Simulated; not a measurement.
**Ca2TaO2: what a guessed cell relaxes into**

Aim: relax a trial structure of Ca2TaO2 and see where it ends.

Computed with an electronic-structure code (DFT PBE, scalar-relativistic, plane waves, PAW, unless a step's input says otherwise).

## Step 1: The starting structure

It takes space group P4/mbm (No. 127, tetragonal). Conventional cell: a = 6.989 Å, b = 6.989 Å, c = 3.333 Å, α = 90.00°, β = 90.00°, γ = 90.00°. Around Ca (site symmetry m2m) lie 6 O at 2.60 to 2.69 Å. Ta (site symmetry 4/m) has 4 O at 2.75 Å and 8 Ca at 3.08 Å in its first shell of neighbours. Around O (site symmetry m2m) lie 1 O at 2.54 Å and 6 Ca at 2.60 to 2.69 Å and 2 Ta at 2.75 Å.

Coordinates:

```cif
data_structure
_symmetry_space_group_name_H-M 'P4/mbm'
_symmetry_Int_Tables_number 127
_cell_length_a 6.9887
_cell_length_b 6.9887
_cell_length_c 3.3326
_cell_angle_alpha 90.000
_cell_angle_beta 90.000
_cell_angle_gamma 90.000
_cell_volume 162.77
loop_
_atom_site_label
_atom_site_type_symbol
_atom_site_symmetry_multiplicity
_atom_site_Wyckoff_symbol
_atom_site_fract_x
_atom_site_fract_y
_atom_site_fract_z
_atom_site_occupancy
Ca1 Ca 4 h 0.17030 0.67030 0.50000 1
Ta1 Ta 2 a 0.00000 0.00000 0.00000 1
O1 O 4 g 0.37170 0.87170 0.00000 1
```

A structure generator made this guess: species swapped into a database cell of Dy2InAu2 (P4/mbm, No. 127), with Ca on the Dy sites, Ta on the In sites and O on the Au sites. Lengths come from tabulated atomic sizes and are only a guess.

## Step 2: Probe: one point on a coarse mesh

input.yaml reads:

```yaml
crystal:
  lattice:
    - [6.98866676, 0.0, 0.0]
    - [0.0, 6.98866676, 0.0]
    - [0.0, 0.0, 3.33256285]
  atoms:
    - { symbol: Ca, position: [0.17030001, 0.67030001, 0.5] }
    - { symbol: Ca, position: [0.32969999, 0.17030001, 0.5] }
    - { symbol: Ca, position: [0.82969999, 0.32969999, 0.5] }
    - { symbol: Ca, position: [0.67030001, 0.82969999, 0.5] }
    - { symbol: Ta, position: [0.0, 0.0, 0.0] }
    - { symbol: Ta, position: [0.5, 0.5, 0.0] }
    - { symbol: O, position: [0.37169999, 0.87169999, 0.0] }
    - { symbol: O, position: [0.12830001, 0.37169999, 0.0] }
    - { symbol: O, position: [0.62830001, 0.12830001, 0.0] }
    - { symbol: O, position: [0.87169999, 0.62830001, 0.0] }
basis:
  ecutwfc: 420
kpoints:
  mp_grid: { grid: [4, 4, 6] }
hamiltonian:
  xc: pbe
scf:
  occupations: { method: gaussian, width: 0.1 }
  lower_state_search: "off"
output:
  forces: true
  stress: true
  eigenvalues: true
```

Run with:

```sh
dft run input.yaml --threads 1 --pin off --max-ram 2560MiB --backend cpu --events-out ev --progress --plain --runs-dir out
```

Standard output, cut to the lines that bear on the results:

```text
[...]
SCF converged after 7 iterations
Free energy (F): -29401.136464 eV
[...]
E sigma→0 (E₀):  -29401.105750 eV
Entropy (-TS):   -0.061428 eV (-6.143 meV/atom)
Fermi energy:    11.017999 eV
[...]
--- Forces (eV/Å), atoms counted from 1 ---
  atom   1  Ca    -0.55602631    -0.55602631     0.00000000
  atom   2  Ca     0.55602631    -0.55602631     0.00000000
  atom   3  Ca     0.55602631     0.55602631     0.00000000
  atom   4  Ca    -0.55602631     0.55602631     0.00000000
  atom   5  Ta     0.00000000     0.00000000     0.00000000
  atom   6  Ta     0.00000000    -0.00000000     0.00000000
  atom   7  O     -1.56464948    -1.56464948     0.00000000
  atom   8  O      1.56464948    -1.56464948     0.00000000
[...]
--- Stress (GPa, compression-positive) ---
       -8.216827       0.000000       0.000000
        0.000000      -8.216827       0.000000
        0.000000       0.000000      -7.938075
  P = ⅓ Tr σ = -8.1239 GPa (-81.239 kbar)
--- Band table (eV; the first three rows and the last of 24) ---
[...]
```

It took 42 s on 1 thread of Intel Xeon at 2.50GHz (Skylake/Cascade Lake), shared host; peak memory 0.5 GiB.

The probe gives pressure -8.1 GPa, largest force 2.21 eV/Å, gap on this mesh none (metal). A guess like this is first relaxed loosely on the coarse mesh.

## Step 3: Spin check on a coarse mesh

input.yaml: that of step 2 with these lines changed.

```diff
@@ -10,4 +10,4 @@
     - { symbol: Ca, position: [0.67030001, 0.82969999, 0.5] }
-    - { symbol: Ta, position: [0.0, 0.0, 0.0] }
-    - { symbol: Ta, position: [0.5, 0.5, 0.0] }
+    - { symbol: Ta, position: [0.0, 0.0, 0.0], spin: 1.0 }
+    - { symbol: Ta, position: [0.5, 0.5, 0.0], spin: 1.0 }
     - { symbol: O, position: [0.37169999, 0.87169999, 0.0] }
@@ -29 +29,4 @@
   eigenvalues: true
+  populations: true
+magnetization:
+  spin_polarized: true
```

Run with:

```sh
dft run input.yaml --threads 1 --pin off --max-ram 2560MiB --backend cpu --events-out ev --progress --plain --runs-dir out
```

Standard output, cut to the lines that bear on the results:

```text
[...]
SCF converged after 16 iterations
Magnetization: 2.4870 μB (46.2435 up, 43.7565 down)
Absolute magnetization: 2.6225 μB (∫|ρ↑−ρ↓|, with the PAW one-centre terms)
Spin contamination: 0.0222 ħ² per cell (⟨S²⟩ above its minimum at these occupations)
[...]
Free energy (F): -29401.316027 eV
[...]
E sigma→0 (E₀):  -29401.301960 eV
Entropy (-TS):   -0.028134 eV (-2.813 meV/atom)
Fermi energy:    11.201652 eV
[...]
--- Löwdin populations: 10 sites ---
  site symbol       q [e]    m [muB]
     0     Ca      8.4171     0.0144
     1     Ca      8.4171     0.0144
     2     Ca      8.4171     0.0144
     3     Ca      8.4171     0.0144
     4     Ta     13.1946     1.1392
     5     Ta     13.1946     1.1392
     6      O      7.0519    -0.0078
     7      O      7.0519    -0.0078
     8      O      7.0519    -0.0078
     9      O      7.0519    -0.0078
  spilling = 0.019279 (of n_electrons = 90.000000)
```

It took 2.5 min on 1 thread of Intel Xeon at 2.50GHz (Skylake/Cascade Lake), shared host; peak memory 0.63 GiB.

Per atom:

```csv
atom,moment in the atom's sphere (μB),Löwdin electrons
Ca1,0.04,8.42
Ca2,0.04,8.42
Ca3,0.04,8.42
Ca4,0.04,8.42
Ta5,0.69,13.19
Ta6,0.69,13.19
O7,-0.01,7.05
O8,-0.01,7.05
O9,-0.01,7.05
O10,-0.01,7.05
```

The Löwdin counts miss 1.74 of the 90 electrons, which the atomic orbitals do not span, so they are no charges.

The same cell is solved with trial moments on Ta. The largest site moment that stays is 0.69 μB and the cell's total 2.49 μB. The workflow keeps spin only above 0.25 μB on a site, so spin is kept from here on.

## Step 4: Coarse relaxation

input.yaml: that of step 3 with these lines changed.

```diff
@@ -32 +32,6 @@
   spin_polarized: true
+relax:
+  adjacent_minimum: "off"
+  f_tol: 0.04
+  max_steps: 70
+  cell: { stress_tol: 0.4 }
```

Run with:

```sh
dft run input.yaml --threads 1 --pin off --max-ram 2560MiB --backend cpu --events-out ev --progress --plain --runs-dir out
```

Standard output:

```text
Warning: RAYON_NUM_THREADS=1 ignored (pool sized by the plan → 1); use --threads N
Engine: dft, x86_64-unknown-linux-gnu
Pseudopotentials: kind: paw
Pseudopotential: Ca, paw, valence charge 10, recommended cutoff 420 eV (normal), Ca.paw
Pseudopotential: Ta, paw, valence charge 13, recommended cutoff 420 eV (normal), Ta.paw
Pseudopotential: O, paw, valence charge 6, recommended cutoff 420 eV (normal), O.paw
Functional definition: PBE
  parameter kappa = 0.804
  parameter beta = 0.06672455060314922
  exchange = pbe_x(kappa = kappa, mu = beta*pi^2/3)
  correlation = pbe_c(beta = beta)
Crystal: 10 atoms, lattice volume = 162.767 Å³
Basis set: ecut = 420 eV, 3207 PW (Γ), exchange–correlation on 96×96×48 points (8 copies of the dense FFT grid, shifted against one another)
Bands: 56, of which v1, the nominal top of the filled ones, is band 45 counted from 1 (44 counted from 0)
Symmetry: 16 space group operations
Space group: P4/mbm (ITA 127), of the structure as read, at distance tolerance 5.5e-5 Å
Magnetic group: BNS 127.387 (UNI 1047), of the structure as read, at distance tolerance 5.5e-5 Å
k-points: 24 of 96
Non-local potential: Ca, projectors of the file, l = 0: 3, l = 1: 2, l = 2: 2
Non-local potential: Ta, projectors of the file, l = 0: 3, l = 1: 2, l = 2: 2, l = 3: 1
Non-local potential: O, projectors of the file, l = 0: 2, l = 1: 2, l = 2: 1
PAW form: soft (Blöchl's): semilocal exchange-correlation on the pseudo side does not see the compensation charge
PAW one-centre angular grid: Ca, 110 points (default); XC on 64 Gauss nodes
PAW one-centre angular grid: Ta, 590 points (default); XC on 64 Gauss nodes
PAW one-centre angular grid: O, 110 points (default); XC on 64 Gauss nodes
Initial density: superposition of atomic densities (chi_scale 0.1, normalization cell, long waves kept (reshape's long-wave potential 0.07 eV rms))
Starting moments: Σ|m| = 2 μB on 2 of 10 sites
Initial wavefunctions: pseudopotential atomic-orbital guess
Functional: x = pbe(κ = 0.804, μ = 0.2195149727645171), c = pbe(β = 0.06672455060314922)
SCF iter   1: F=—  HF=-29420.037418 eV  |F-HF|=—  |Δ(HF+E_count)|=         —  Δρ=1.36e-1 (↑1.32e-1 ↓1.36e-1)  dr2=1.88e2  dr2_m=3.66e-1  M=0.906 μB ∫|m|=1.122 μB  β_m=0.30  ethr=3.10e-3  ⟨swp⟩=9.2  Hψ=12900  notcnv=0  defer=1
preconditioner: auto → Kerker (q_TF=auto, 2.472 Å⁻¹)  [metal: Δε(μ)=0.019 eV  Ē_g=13.021 eV  σ=0.100 eV  W_gap=0.11  n_scr=38 (ndim 8)  ℏωp=23.6 eV  f_vac=0.000  D(μ)=7.44/eV (n_scr^D=78)]
spin=Collinear: Kerker preconditioning applied to the charge; magnetization (m = ρ↑ − ρ↓) channel mixes plain (no charge-response kernel on spin).
SCF iter   2: F=—  HF=-29402.643111 eV  |F-HF|=—  |Δ(HF+E_count)|=    1.74e1  Δρ=3.27e-2 (↑3.27e-2 ↓2.84e-2)  dr2=5.86e0  dr2_m=1.95e-1  M=1.452 μB ∫|m|=1.477 μB  β_m=0.30  ethr=3.10e-3  ⟨swp⟩=4.8  Hψ=6980  notcnv=0  defer=190
SCF iter   3: F=—  HF=-29401.921234 eV  |F-HF|=—  |Δ(HF+E_count)|=   7.22e-1  Δρ=1.99e-2 (↑1.99e-2 ↓1.80e-2)  dr2=2.79e0  dr2_m=9.53e-2  M=1.643 μB ∫|m|=1.672 μB  β_m=0.30  ethr=3.10e-3  ⟨swp⟩=3.2  Hψ=4260  notcnv=0  defer=195
SCF iter   4: F=—  HF=-29401.333497 eV  |F-HF|=—  |Δ(HF+E_count)|=   5.88e-1  Δρ=1.13e-2 (↑1.13e-2 ↓1.05e-2)  dr2=9.87e-1  dr2_m=6.17e-2  M=1.658 μB ∫|m|=1.702 μB  β_m=1.00  ethr=3.10e-3  ⟨swp⟩=3.7  Hψ=5068  notcnv=0  defer=198
SCF iter   5: F=—  HF=-29401.303328 eV  |F-HF|=—  |Δ(HF+E_count)|=   3.02e-2  Δρ=6.13e-3 (↑6.13e-3 ↓4.50e-3)  dr2=1.83e-1  dr2_m=1.07e-2  M=1.887 μB ∫|m|=1.946 μB  β_m=1.00  ethr=1.10e-3  ⟨swp⟩=2.4  Hψ=4078  notcnv=0  defer=188
SCF iter   6: F=—  HF=-29401.305087 eV  |F-HF|=—  |Δ(HF+E_count)|=   1.76e-3  Δρ=2.75e-3 (↑2.09e-3 ↓2.75e-3)  dr2=2.61e-2  dr2_m=2.19e-3  M=2.046 μB ∫|m|=2.120 μB  β_m=1.00  ethr=2.04e-4  ⟨swp⟩=2.5  Hψ=3879  notcnv=0  defer=182
SCF iter   7: F=—  HF=-29401.311985 eV  |F-HF|=—  |Δ(HF+E_count)|=   6.90e-3  Δρ=1.86e-3 (↑1.72e-3 ↓1.86e-3)  dr2=1.74e-2  dr2_m=1.42e-3  M=2.182 μB ∫|m|=2.272 μB  β_m=1.00  ethr=2.89e-5  ⟨swp⟩=2.1  Hψ=3654  notcnv=0  defer=182
SCF iter   8: F=—  HF=-29401.315713 eV  |F-HF|=—  |Δ(HF+E_count)|=   3.73e-3  Δρ=1.79e-3 (↑1.79e-3 ↓1.24e-3)  dr2=1.98e-2  dr2_m=6.64e-4  M=2.267 μB ∫|m|=2.371 μB  β_m=1.00  ethr=1.94e-5  ⟨swp⟩=2.2  Hψ=4202  notcnv=0  defer=179
SCF iter   9: F=—  HF=-29401.314065 eV  |F-HF|=—  |Δ(HF+E_count)|=   1.65e-3  Δρ=5.70e-4 (↑5.70e-4 ↓4.70e-4)  dr2=7.39e-4  dr2_m=2.02e-4  M=2.321 μB ∫|m|=2.430 μB  β_m=0.30  ethr=1.94e-5  ⟨swp⟩=2.0  Hψ=3300  notcnv=0  defer=179
Mixer restart at iter 9: flushing history
spin-set hold released at iteration 9 (site moments contracting): the magnetisation degrees of freedom join the quasi-Newton model from the next iteration; the mixer history was flushed
SCF iter  10: F=—  HF=-29401.314581 eV  |F-HF|=—  |Δ(HF+E_count)|=   5.15e-4  Δρ=4.76e-4 (↑4.76e-4 ↓4.20e-4)  dr2=4.81e-4  dr2_m=1.80e-4  M=2.335 μB ∫|m|=2.446 μB  β_m=0.65  ethr=8.21e-7  ⟨swp⟩=1.5  Hψ=2698  notcnv=0  defer=179
SCF iter  11: F=—  HF=-29401.315642 eV  |F-HF|=—  |Δ(HF+E_count)|=   1.06e-3  Δρ=3.03e-4 (↑3.03e-4 ↓2.73e-4)  dr2=1.85e-4  dr2_m=9.17e-5  M=2.397 μB ∫|m|=2.516 μB  β_m=0.82  ethr=5.35e-7  ⟨swp⟩=2.1  Hψ=4540  notcnv=0  defer=179
SCF iter  12: F=—  HF=-29401.315850 eV  |F-HF|=—  |Δ(HF+E_count)|=   2.08e-4  Δρ=2.44e-4 (↑1.85e-4 ↓2.44e-4)  dr2=1.15e-4  dr2_m=4.46e-5  M=2.424 μB ∫|m|=2.547 μB  β_m=0.73  ethr=2.05e-7  ⟨swp⟩=2.0  Hψ=3871  notcnv=0  defer=179
SCF iter  13: F=—  HF=-29401.316015 eV  |F-HF|=—  |Δ(HF+E_count)|=   1.65e-4  Δρ=6.48e-5 (↑6.48e-5 ↓5.23e-5)  dr2=9.51e-6  dr2_m=3.70e-6  M=2.471 μB ∫|m|=2.600 μB  β_m=0.92  ethr=1.28e-7  ⟨swp⟩=2.1  Hψ=4708  notcnv=0  defer=179
SCF iter  14: F=—  HF=-29401.316026 eV  |F-HF|=—  |Δ(HF+E_count)|=   1.15e-5  Δρ=1.86e-5 (↑1.86e-5 ↓1.54e-5)  dr2=1.13e-6  dr2_m=2.36e-7  M=2.484 μB ∫|m|=2.615 μB  β_m=0.96  ethr=1.06e-8  ⟨swp⟩=2.1  Hψ=4755  notcnv=0  defer=179
iter 15 did not close the SCF: its close was put off for a magnetic moment that had not settled (scf_convergence_deferred on its scf_iter line)
SCF iter  15: F=-29401.316027 eV  HF=-29401.316027 eV  |F-HF|=5.70e-9  |Δ(HF+E_count)|=   8.55e-7  Δρ=2.88e-6 (↑2.88e-6 ↓2.76e-6)  dr2=5.40e-8  dr2_m=4.09e-9  M=2.486 μB ∫|m|=2.617 μB  β_m=0.98  ethr=1.11e-10  ⟨swp⟩=11.8  Hψ=13750  notcnv=0
iter 16 did not close the SCF: its close was put off until two iterations running show no level that it waits for move by more than its bar (scf_convergence_deferred on its scf_iter line)
SCF iter  16: F=-29401.316027 eV  HF=-29401.316027 eV  |F-HF|=2.27e-9  |Δ(HF+E_count)|=   2.56e-8  Δρ=8.53e-7 (↑8.23e-7 ↓8.53e-7)  dr2=9.19e-9  dr2_m=5.44e-11  M=2.487 μB ∫|m|=2.618 μB  β_m=0.99  ethr=6.00e-11  ⟨swp⟩=2.0  Hψ=8084  notcnv=0
SCF iter  17: F=-29401.316027 eV  HF=-29401.316027 eV  |F-HF|=3.67e-10  |Δ(HF+E_count)|=  9.24e-10  Δρ=3.60e-7 (↑2.30e-7 ↓3.60e-7)  dr2=8.66e-10  dr2_m=3.54e-11  M=2.487 μB ∫|m|=2.618 μB  ethr=1.02e-11  ⟨swp⟩=1.2  Hψ=6861  notcnv=0
SCF 1 converged in 17 iterations: F = -29401.316027 eV  dr2 = 8.66e-10
relax step   1: F+E_penalty+E_count = -29401.31602700 eV  Δ(F+E_penalty+E_count) = +0.000e0 eV  max|allowed force component| = 1.544e0 eV/Å  Δτ_max = 0.0000 Å  P = -7.402 GPa  Ω = 162.767 Å³  (17 SCF iters, dr2 threshold 1.00e-7 eV, accepted)
[... from here on, the SCF cycles and remarks between the steps are left out ...]
relax step   2: F+E_penalty+E_count = -29403.25040279 eV  Δ(F+E_penalty+E_count) = -1.934e0 eV  max|allowed force component| = 7.231e-1 eV/Å  Δτ_max = 0.1949 Å  P = -4.629 GPa  Ω = 152.856 Å³  energy of the carried Pulay correction = +2.024e-2 eV  (10 SCF iters, dr2 threshold 1.00e-6 eV, accepted)
relax step   3: F+E_penalty+E_count = -29403.53619848 eV  Δ(F+E_penalty+E_count) = -2.858e-1 eV  max|allowed force component| = 3.665e-1 eV/Å  Δτ_max = 0.0971 Å  P = -4.499 GPa  Ω = 152.968 Å³  energy of the carried Pulay correction = +2.001e-2 eV  (7 SCF iters, dr2 threshold 1.00e-6 eV, accepted)
relax step   4: F+E_penalty+E_count = -29403.70188275 eV  Δ(F+E_penalty+E_count) = -1.657e-1 eV  max|allowed force component| = 3.090e-1 eV/Å  Δτ_max = 0.0994 Å  P = +6.672 GPa  Ω = 137.457 Å³  energy of the carried Pulay correction = +5.435e-2 eV  (10 SCF iters, dr2 threshold 1.00e-6 eV, accepted)
relax step   5: F+E_penalty+E_count = -29403.85690456 eV  Δ(F+E_penalty+E_count) = -1.550e-1 eV  max|allowed force component| = 3.034e-2 eV/Å  Δτ_max = 0.0104 Å  P = -0.274 GPa  Ω = 145.841 Å³  energy of the carried Pulay correction = +3.536e-2 eV  (7 SCF iters, dr2 threshold 1.00e-6 eV, accepted)
relax step   6: F+E_penalty+E_count = -29403.85979584 eV  Δ(F+E_penalty+E_count) = -2.891e-3 eV  max|allowed force component| = 6.438e-3 eV/Å  Δτ_max = 0.0087 Å  P = -0.015 GPa  Ω = 145.502 Å³  energy of the carried Pulay correction = +3.610e-2 eV  (6 SCF iters, dr2 threshold 5.33e-7 eV, accepted)
relax step   7: F+E_penalty+E_count = -29403.84182081 eV  Δ(F+E_penalty+E_count) = +1.798e-2 eV  max|allowed force component| = 6.770e-3 eV/Å  Δτ_max = 0.0000 Å  P = -0.272 GPa  Ω = 145.502 Å³  stress off target by 2.87e-1 GPa  SCF on the basis re-selected at this cell (its energy is not comparable with the rows above)  (6 SCF iters)
basis re-selected at this cell: Δ(F+E_penalty+E_count) = +1.798e-2 eV, ΔP = -0.257 GPa vs the last step (what re-selecting the basis moved, of the pressure what is left beyond the Pulay correction that the steps carried, after the strain that the cell walked since its last selection, with what the two solves' SCF thresholds leave and, on support functions, any second-order correction that the steps lacked; it is no measure of the basis error at this ecutwfc). The dense FFT grid was sized anew with the basis: this SCF ran on 45×45×24 points, the steps before it on 48×48×24, so part of this shift can come from that change (see relax.cell in the input reference). This SCF's stress stands 2.87e-1 GPa from its target on what of the cell is left free (relax.cell.stress_tol is 4.00e-1 GPa) and its largest allowed force component is 6.77e-3 eV/Å (relax.f_tol is 4.00e-2 eV/Å): within both
SCF converged after 6 iterations
Magnetization: 2.6629 μB (46.3315 up, 43.6685 down)
Absolute magnetization: 2.7246 μB (∫|ρ↑−ρ↓|, with the PAW one-centre terms)
Spin contamination: 0.0110 ħ² per cell (⟨S²⟩ above its minimum at these occupations)
Per-site moments (μB) at R_I (Å): [(0.044093936830145126, 0.9703634853035075), (0.04409393683014515, 0.9703634853035069), (0.044093936830145154, 0.9703634853035069), (0.04409393683014503, 0.9703634853035072), (0.5949353118670054, 1.0151711558496082), (0.5949353118670057, 1.0151711558496086), (0.021845110135694915, 0.9703634853035075), (0.021845110135694942, 0.9703634853035069), (0.02184511013569517, 0.9703634853035069), (0.021845110135694717, 0.9703634853035072)]
Free energy (F): -29403.841821 eV
Harris-Foulkes:  -29403.841821 eV  (|F-HF|=2.44e-10)
Internal energy: -29403.822856 eV  (E = F + TS)
E sigma→0 (E₀):  -29403.832338 eV
Entropy (-TS):   -0.018965 eV (-1.896 meV/atom)
Fermi energy:    13.473378 eV
--- Per-component energies (eV) ---
  E_band       = -627.316020
  E_kinetic    = 2559.391154
  E_local      = -4668.214916  (includes V_loc(G=0)·N_el)
  E_nonlocal   = 477.601118
  E_hartree    = 1553.104277
  E_xc         = -1287.232680
  E_vxc        = -1478.012471  (∫ρ·V_xc dr)
  E_paw        = -20857.280913  (= ΣΔE_a)
  E_vpaw       = -624.299045  (= ΣTr[D̂ρ^β])
  E_aug_tail   = 0.009847  (compensation charges beyond the density's cutoff)
  E_ewald      = -7181.200743
  E_smearing   = -0.018965  (= −TS)
  E_closure    = -0.000000  (closes the sum)
  Σ components = -29403.841821   (vs F -29403.841821, Δ=0.00e0)
--- Forces (eV/Å), atoms counted from 1 ---
  atom   1  Ca     0.00221390     0.00221390     0.00000000
  atom   2  Ca    -0.00221390     0.00221390     0.00000000
  atom   3  Ca    -0.00221390    -0.00221390     0.00000000
  atom   4  Ca     0.00221390    -0.00221390     0.00000000
  atom   5  Ta    -0.00000000    -0.00000000     0.00000000
  atom   6  Ta    -0.00000000     0.00000000     0.00000000
  atom   7  O     -0.00676953    -0.00676953     0.00000000
  atom   8  O      0.00676953    -0.00676953     0.00000000
  atom   9  O      0.00676953     0.00676953     0.00000000
  atom  10  O     -0.00676953     0.00676953     0.00000000
  max |Σ_I F_I| component: 7.81e-18 eV/Å
--- Stress (GPa, compression-positive) ---
       -0.287380       0.000000       0.000000
        0.000000      -0.287380       0.000000
        0.000000       0.000000      -0.240178
  P = ⅓ Tr σ = -0.2716 GPa (-2.716 kbar)
--- Band table (eV; the first three rows and the last of 48) ---
  k-point 0 ↑: bands = ["-54.9778", "-54.9776", "-27.5137", "-27.4719", "-27.4023", "-27.4023", "-21.7816", "-21.7816", "-21.7680", "-21.7680", "-21.1514", "-21.1499", "-9.4174", "-8.9154", "-8.7895", "-8.7895", "-8.5995", "-8.4808", "-8.4247", "-8.3852", "-8.3852", "-8.3798", "-8.3433", "-8.3433", "-6.0374", "-5.3334", "-5.3334", "-5.2824", "6.6492", "6.6552", "7.2902", "7.7442", "7.7442", "8.5146", "8.7823", "8.8918", "8.8918", "8.9350", "8.9350", "9.3812", "9.3916", "10.7437", "12.6004", "12.7471", "13.1475", "13.9689", "13.9689", "14.9238", "14.9238", "15.0972", "15.3484", "15.5201", "15.5201", "16.2033", "16.2033", "16.5191"]
[... 3 lines left out ...]
--- Relaxed structure (6 steps of the walk, 6 accepted, 1 SCFs on fresh bases) ---
  F+E_penalty+E_count = -29403.84182081 eV   max|allowed force component| = 6.770e-3 eV/Å   (the final SCF, on the basis selected at the relaxed cell)
  cell:  # Å, volume = 145.5023 Å³
    - [6.622156932989608, -1.2325819906304691e-33, 0.0]
    - [-2.4651639812609384e-34, 6.622156932989609, 0.0]
    - [0.0, 0.0, 3.3179592144520935]
  atoms:
    - { symbol: Ca, position: [0.15288357433801303, 0.6528835743380128, 0.49999999999999994] }
    - { symbol: Ca, position: [0.34711642566198686, 0.152883574338013, 0.49999999999999994] }
    - { symbol: Ca, position: [0.847116425661987, 0.34711642566198686, 0.49999999999999994] }
    - { symbol: Ca, position: [0.652883574338013, 0.847116425661987, 0.49999999999999994] }
    - { symbol: Ta, position: [-4.064594563544514e-19, -5.678021413195769e-19, 0.0] }
    - { symbol: Ta, position: [0.5, 0.49999999999999994, 0.0] }
    - { symbol: O, position: [0.33096940689471893, 0.8309694068947191, 0.0] }
    - { symbol: O, position: [0.16903059310528099, 0.330969406894719, 0.0] }
    - { symbol: O, position: [0.669030593105281, 0.16903059310528096, 0.0] }
    - { symbol: O, position: [0.8309694068947191, 0.6690305931052809, 0.0] }
--- Löwdin populations: 10 sites ---
  site symbol       q [e]    m [muB]
     0     Ca      8.3794     0.0131
     1     Ca      8.3794     0.0131
     2     Ca      8.3794     0.0131
     3     Ca      8.3794     0.0131
     4     Ta     13.1479     1.1515
     5     Ta     13.1479     1.1515
     6      O      7.0633     0.0185
     7      O      7.0633     0.0185
     8      O      7.0633     0.0185
     9      O      7.0633     0.0185
  spilling = 0.021483 (of n_electrons = 90.000000)
```

It took 10 min on 1 thread of Intel Xeon at 2.50GHz (Skylake/Cascade Lake), shared host; peak memory 0.66 GiB.

Relaxation path:

| step | energy from step 1 (eV/cell) | largest force component (eV/Å) | pressure (GPa) | volume (Å³) |
| --- | --- | --- | --- | --- |
| 1 | 0.0000 | 1.5439 | -7.40 | 162.77 |
| 2 | -1.9344 | 0.7231 | -4.63 | 152.86 |
| 3 | -2.2202 | 0.3665 | -4.50 | 152.97 |
| 4 | -2.3859 | 0.3090 | 6.67 | 137.46 |
| 5 | -2.5409 | 0.0303 | -0.27 | 145.84 |
| 6 | -2.5438 | 0.0064 | -0.01 | 145.50 |
| 7 | -2.5258 | 0.0068 | -0.27 | 145.50 |

Step 1 is the start. Step 7 repeats the geometry before it on a plane-wave basis chosen anew for that cell, so its energy need not be comparable with the rows above.

|  | before | after | change |
| --- | --- | --- | --- |
| a (Å) | 6.989 | 6.622 | -5.2 % |
| b (Å) | 6.989 | 6.622 | -5.2 % |
| c (Å) | 3.333 | 3.318 | -0.4 % |
| volume (Å³/atom) | 16.28 | 14.55 | -10.6 % |
| shortest distance (Å) | 2.536 | 2.352 | -7.2 % |
| space group (0.01 Å) | P4/mbm | P4/mbm | same |

The run keeps the 16 symmetry operations of the start, so it could not have lowered the symmetry.

Site by site:

```csv
atom,moment in the atom's sphere (μB),Löwdin electrons
Ca1,0.04,8.38
Ca2,0.04,8.38
Ca3,0.04,8.38
Ca4,0.04,8.38
Ta5,0.59,13.15
Ta6,0.59,13.15
O7,0.02,7.06
O8,0.02,7.06
O9,0.02,7.06
O10,0.02,7.06
```

The Löwdin counts miss 1.93 of the 90 electrons, which the atomic orbitals do not span, so they are no charges.

[end of part 1 of 2]
